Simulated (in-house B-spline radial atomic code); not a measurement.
# Re²²⁺: excited configurations in jj coupling

Wanted: excitation energies of Re²²⁺ as differences of total energies (ΔSCF).

The numbers are computed with in-house B-spline radial atomic code version 1 (Dirac-Hartree-Fock, average of configuration, Fermi nucleus, basis-set limit), except any that are marked as measured or tabulated.

### Step 1. What is computed

| Property | Result |
| --- | --- |
| element | rhenium (Z = 75) |
| charge | +22 |
| electrons | 53 |
| configuration | 1s2 2s2 2p6 3s2 3p6 3d10 4s2 4p6 4d10 4f-6 4f+1 |
| Hamiltonian | Dirac-Coulomb |
| nucleus | Fermi, rms radius 5.370 fm |

In configurations, a minus sign after the shell means j = l − 1/2 and a plus sign j = l + 1/2; the count of electrons follows.

The run's settings:

```ini
Z = 75
electrons = 53.0
configuration = 1s2 2s2 2p6 3s2 3p6 3d10 4s2 4p6 4d10 4f-6 4f+1
hamiltonian = dirac
method = hf
spin_polarised = False
nucleus = fermi
rms_radius = 5.3698
mass_number = 187
atomic_mass = 186.955752217
speed_of_light = 137.035999084
```

The reference is known from an earlier run: -16510.214482 hartree in all. Up to eight levels, counted from the top:

| orbital | occupation | energy (eV) | <r> (bohr) |
| --- | --- | --- | --- |
| 3d5/2 | 6 | -2552.65 | 0.1804 |
| 4s1/2 | 2 | -1248.40 | 0.4297 |
| 4p1/2 | 2 | -1144.20 | 0.4317 |
| 4p3/2 | 4 | -1056.69 | 0.4589 |
| 4d3/2 | 4 | -886.70 | 0.4615 |
| 4d5/2 | 6 | -857.19 | 0.4717 |
| 4f5/2 | 6 | -646.78 | 0.4659 |
| 4f7/2 | 1 | -638.67 | 0.4712 |

### Step 2. Configuration 1s2 2s2 2p6 3s2 3p6 3d10 4s2 4p6 4d10 4f-2 4f+4 8d+1

Settings: those of step 1 with these lines changed.

```diff
@@ -2,3 +2,3 @@
 electrons = 53.0
-configuration = 1s2 2s2 2p6 3s2 3p6 3d10 4s2 4p6 4d10 4f-6 4f+1
+configuration = 1s2 2s2 2p6 3s2 3p6 3d10 4s2 4p6 4d10 4f-2 4f+4 8d+1
 hamiltonian = dirac
```

Main fields of the result record, rounded:

```text
{
  "status": "converged",
  "scf [iteration, energy, orbital gradient]": [
    [1, -16396.6410703, 3.88],
    [2, -16478.5189214, 1.28],
    [3, -16489.8224165, 0.427],
    [4, -16491.1086068, 0.139],
    [5, -16491.2358115, 0.0483],
    [6, -16491.2570937, 0.00301],
    [7, -16491.2571383, 0.000147],
    [8, -16491.2571384, 7.28e-06],
    [9, -16491.2571384, 3.55e-07]
  ],
  "energy [hartree]": {"total": -16491.2571384, "kinetic": 18660.3739151, "nuclear": -39948.0272352, "coulomb": 5093.52815582, "exact_exchange": -297.131974143},
  "breit [hartree]": {"gaunt": 20.09287, "retardation": -2.126849, "frequency_dependence": -0.3574713},
  "qed [hartree]": {"self_energy": 14.74075, "uehling": -2.808955, "wichmann_kroll": 0.1138048},
  "recoil [hartree]": 0.03005284,
  "total_with_corrections [hartree]": -16461.5729398,
  "orbitals [hartree, bohr; first row names the columns]": [
    ["name", "occ", "eps", "<r>"],
    ["1s1/2", 2.0, -2675.6356, 0.018036],
    ["2s1/2", 2.0, -489.34316, 0.07555],
    ["2p1/2", 2.0, -468.29885, 0.062552],
    ["2p3/2", 4.0, -415.30577, 0.070588],
    ["3s1/2", 2.0, -134.53344, 0.1962],
    ["3p1/2", 2.0, -125.17753, 0.18652],
    ["3p3/2", 4.0, -113.48643, 0.20113],
    ["3d3/2", 4.0, -97.998675, 0.17597],
    ["3d5/2", 6.0, -95.540963, 0.18055],
    ["4s1/2", 2.0, -47.22774, 0.42775],
    ["4p1/2", 2.0, -43.194233, 0.42963],
    ["4p3/2", 4.0, -40.221569, 0.45599],
    ["4d3/2", 4.0, -33.500553, 0.45861],
    ["4d5/2", 6.0, -33.00409, 0.46678],
    ["4f5/2", 2.0, -24.976296, 0.45905],
    ["4f7/2", 4.0, -24.879818, 0.46264],
    ["8d5/2", 1.0, -5.245659, 3.175]
  ],
  "sum_r [bohr^k]": {"-1": 532.6724, "1": 18.06929, "2": 17.76182},
  "energy_minus_base [hartree]": 18.9573434,
  "energy_minus_base_with_corrections [hartree]": 18.9375998
}
```

Run time: 0.97 s. Hardware: 1 thread, shared host.

energy_minus_base is the energy less that of the reference run.

### Step 3. 1s2 2s2 2p6 3s2 3p6 3d10 4s2 4p6 4d10 4f-2 4f+4 5s1

Settings: those of step 2 with these lines changed.

```diff
@@ -2,3 +2,3 @@
 electrons = 53.0
-configuration = 1s2 2s2 2p6 3s2 3p6 3d10 4s2 4p6 4d10 4f-2 4f+4 8d+1
+configuration = 1s2 2s2 2p6 3s2 3p6 3d10 4s2 4p6 4d10 4f-2 4f+4 5s1
 hamiltonian = dirac
```

Main fields:

```text
{
  "status": "converged",
  "scf [iteration, energy, orbital gradient]": [
    [1, -16414.1263341, 4.3],
    [2, -16494.0257439, 1.47],
    [3, -16505.7558592, 0.493],
    [4, -16507.0608215, 0.158],
    [5, -16507.1855092, 0.0577],
    [6, -16507.2073249, 0.00321],
    [7, -16507.2073678, 0.000126],
    [8, -16507.2073679, 5.41e-06],
    [9, -16507.2073679, 3.07e-07]
  ],
  "energy [hartree]": {"total": -16507.2073679, "kinetic": 18679.3245475, "nuclear": -40027.5523689, "coulomb": 5138.57375847, "exact_exchange": -297.553304981},
  "breit [hartree]": {"gaunt": 20.10807, "retardation": -2.12842, "frequency_dependence": -0.3571744},
  "qed [hartree]": {"self_energy": 14.75599, "uehling": -2.81176, "wichmann_kroll": 0.1139148},
  "recoil [hartree]": 0.03008593,
  "total_with_corrections [hartree]": -16477.4966579,
  "orbitals [hartree, bohr; first row names the columns]": [
    ["name", "occ", "eps", "<r>"],
    ["1s1/2", 2.0, -2674.6612, 0.018037],
    ["2s1/2", 2.0, -488.42955, 0.07555],
    ["2p1/2", 2.0, -467.36791, 0.062554],
    ["2p3/2", 4.0, -414.37871, 0.07059],
    ["3s1/2", 2.0, -133.66743, 0.1962],
    ["3p1/2", 2.0, -124.29571, 0.18654],
    ["3p3/2", 4.0, -112.60763, 0.20116],
    ["3d3/2", 4.0, -97.110952, 0.17601],
    ["3d5/2", 6.0, -94.652605, 0.1806],
    ["4s1/2", 2.0, -46.437511, 0.42797],
    ["4p1/2", 2.0, -42.380531, 0.43016],
    ["4p3/2", 4.0, -39.415603, 0.45679],
    ["4d3/2", 4.0, -32.690773, 0.45969],
    ["4d5/2", 6.0, -32.195347, 0.46798],
    ["4f5/2", 2.0, -24.163857, 0.46108],
    ["4f7/2", 4.0, -24.06772, 0.46472],
    ["5s1/2", 1.0, -21.206256, 0.83403]
  ],
  "sum_r [bohr^k]": {"-1": 533.7328, "1": 15.7576, "2": 7.297099},
  "energy_minus_base [hartree]": 3.00711397,
  "energy_minus_base_with_corrections [hartree]": 3.01388177
}
```

Run time: 0.69 s. Hardware: 1 thread, shared host.

### Step 4. Configuration 1s2 2s2 2p6 3s2 3p6 3d10 4s2 4p6 4d-4 4d+5 4f-4 4f+3 7f+1

Settings: those of step 3 with these lines changed.

```diff
@@ -2,3 +2,3 @@
 electrons = 53.0
-configuration = 1s2 2s2 2p6 3s2 3p6 3d10 4s2 4p6 4d10 4f-2 4f+4 5s1
+configuration = 1s2 2s2 2p6 3s2 3p6 3d10 4s2 4p6 4d-4 4d+5 4f-4 4f+3 7f+1
 hamiltonian = dirac
```

Main fields:

```text
{
  "status": "converged",
  "scf [iteration, energy, orbital gradient]": [
    [1, -16386.9246409, 3.9],
    [2, -16471.1302806, 1.34],
    [3, -16482.9773806, 0.432],
    [4, -16484.3130648, 0.141],
    [5, -16484.4455539, 0.0506],
    [6, -16484.4672835, 0.00345],
    [7, -16484.4673377, 0.000188],
    [8, -16484.4673378, 9.29e-06],
    [9, -16484.4673378, 4.4e-07]
  ],
  "energy [hartree]": {"total": -16484.4673378, "kinetic": 18653.8185995, "nuclear": -39939.6703935, "coulomb": 5097.2576482, "exact_exchange": -295.873192062},
  "breit [hartree]": {"gaunt": 20.0808, "retardation": -2.123136, "frequency_dependence": -0.3572052},
  "qed [hartree]": {"self_energy": 14.73946, "uehling": -2.809072, "wichmann_kroll": 0.1138095},
  "recoil [hartree]": 0.03003916,
  "total_with_corrections [hartree]": -16454.7926412,
  "orbitals [hartree, bohr; first row names the columns]": [
    ["name", "occ", "eps", "<r>"],
    ["1s1/2", 2.0, -2675.7514, 0.018036],
    ["2s1/2", 2.0, -489.38425, 0.075539],
    ["2p1/2", 2.0, -468.37869, 0.062544],
    ["2p3/2", 4.0, -415.34141, 0.070573],
    ["3s1/2", 2.0, -134.39262, 0.19615],
    ["3p1/2", 2.0, -125.10198, 0.18653],
    ["3p3/2", 4.0, -113.31837, 0.20103],
    ["3d3/2", 4.0, -97.989028, 0.17608],
    ["3d5/2", 6.0, -95.346813, 0.18064],
    ["4s1/2", 2.0, -47.056757, 0.42795],
    ["4p1/2", 2.0, -43.15786, 0.42975],
    ["4p3/2", 4.0, -39.971869, 0.45644],
    ["4d3/2", 4.0, -33.572179, 0.45837],
    ["4d5/2", 5.0, -32.798736, 0.46719],
    ["4f5/2", 4.0, -24.896316, 0.45954],
    ["4f7/2", 3.0, -24.644843, 0.46363],
    ["7f7/2", 1.0, -6.27005, 2.4955]
  ],
  "sum_r [bohr^k]": {"-1": 532.561, "1": 17.38729, "2": 13.52773},
  "energy_minus_base [hartree]": 25.747144,
  "energy_minus_base_with_corrections [hartree]": 25.7178985
}
```

It took 1.1 s on 1 thread, shared host.

### Step 5. Run with 1s2 2s2 2p6 3s2 3p6 3d10 4s2 4p6 4d10 4f-4 4f+2 7s1

Settings: those of step 4 with these lines changed.

```diff
@@ -2,3 +2,3 @@
 electrons = 53.0
-configuration = 1s2 2s2 2p6 3s2 3p6 3d10 4s2 4p6 4d-4 4d+5 4f-4 4f+3 7f+1
+configuration = 1s2 2s2 2p6 3s2 3p6 3d10 4s2 4p6 4d10 4f-4 4f+2 7s1
 hamiltonian = dirac
```

Main fields:

```text
{
  "status": "converged",
  "scf [iteration, energy, orbital gradient]": [
    [1, -16400.2893117, 3.93],
    [2, -16482.4257815, 1.28],
    [3, -16493.4187283, 0.44],
    [4, -16494.6787691, 0.145],
    [5, -16494.8066805, 0.0501],
    [6, -16494.8270944, 0.00278],
    [7, -16494.8271281, 0.000107],
    [8, -16494.8271281, 4.56e-06],
    [9, -16494.8271281, 2.38e-07]
  ],
  "energy [hartree]": {"total": -16494.8271281, "kinetic": 18665.1725478, "nuclear": -39967.2160838, "coulomb": 5105.01496587, "exact_exchange": -297.798558012},
  "breit [hartree]": {"gaunt": 20.10794, "retardation": -2.127032, "frequency_dependence": -0.3573091},
  "qed [hartree]": {"self_energy": 14.74347, "uehling": -2.809638, "wichmann_kroll": 0.1138316},
  "recoil [hartree]": 0.0300635,
  "total_with_corrections [hartree]": -16465.1258106,
  "orbitals [hartree, bohr; first row names the columns]": [
    ["name", "occ", "eps", "<r>"],
    ["1s1/2", 2.0, -2675.4006, 0.018036],
    ["2s1/2", 2.0, -489.11966, 0.07555],
    ["2p1/2", 2.0, -468.0744, 0.062553],
    ["2p3/2", 4.0, -415.07753, 0.070587],
    ["3s1/2", 2.0, -134.31897, 0.1962],
    ["3p1/2", 2.0, -125.02184, 0.18661],
    ["3p3/2", 4.0, -113.23358, 0.2011],
    ["3d3/2", 4.0, -97.88949, 0.1762],
    ["3d5/2", 6.0, -95.244975, 0.18042],
    ["4s1/2", 2.0, -47.035647, 0.42779],
    ["4p1/2", 2.0, -43.107445, 0.42963],
    ["4p3/2", 4.0, -39.97712, 0.45622],
    ["4d3/2", 4.0, -33.50982, 0.45822],
    ["4d5/2", 6.0, -32.675967, 0.46743],
    ["4f5/2", 4.0, -24.848722, 0.45897],
    ["4f7/2", 2.0, -24.635412, 0.46336],
    ["7s1/2", 1.0, -8.5121097, 2.0405]
  ],
  "sum_r [bohr^k]": {"-1": 532.9283, "1": 16.93229, "2": 11.11663},
  "energy_minus_base [hartree]": 15.3873537,
  "energy_minus_base_with_corrections [hartree]": 15.384729
}
```

It took 1.2 s on 1 thread, shared host.

### Step 6. Energies above the reference

| net move | configuration | energy above the reference (eV) | with Breit, QED, recoil (eV) | largest <r> (bohr) |
| --- | --- | --- | --- | --- |
| 4×4f5/2 → 3×4f7/2, 5s | 1s2 2s2 2p6 3s2 3p6 3d10 4s2 4p6 4d10 4f-2 4f+4 5s1 | 81.828 | 82.012 | 0.834 |
| 2×4f5/2 → 4f7/2, 7s | 1s2 2s2 2p6 3s2 3p6 3d10 4s2 4p6 4d10 4f-4 4f+2 7s1 | 418.71 | 418.64 | 2.04 |
| 4×4f5/2 → 3×4f7/2, 8d5/2 | 1s2 2s2 2p6 3s2 3p6 3d10 4s2 4p6 4d10 4f-2 4f+4 8d+1 | 515.86 | 515.32 | 3.17 |
| 4d5/2, 2×4f5/2 → 2×4f7/2, 7f7/2 | 1s2 2s2 2p6 3s2 3p6 3d10 4s2 4p6 4d-4 4d+5 4f-4 4f+3 7f+1 | 700.62 | 699.82 | 2.50 |

**Reading.** The lowest of them is 4×4f5/2 → 3×4f7/2, 5s at 81.828 eV and the highest 4d5/2, 2×4f5/2 → 2×4f7/2, 7f7/2 at 700.62 eV. Koopmans' estimate of the ionisation threshold is 638.67 eV; 1 configuration exceeds it by over 2 % and could autoionise. Two partly filled shells share a symmetry and can mix in the average, which may lower the energy, for: 4d5/2, 2×4f5/2 → 2×4f7/2, 7f7/2. These are averages over configurations, without correlation, not spectroscopic levels.
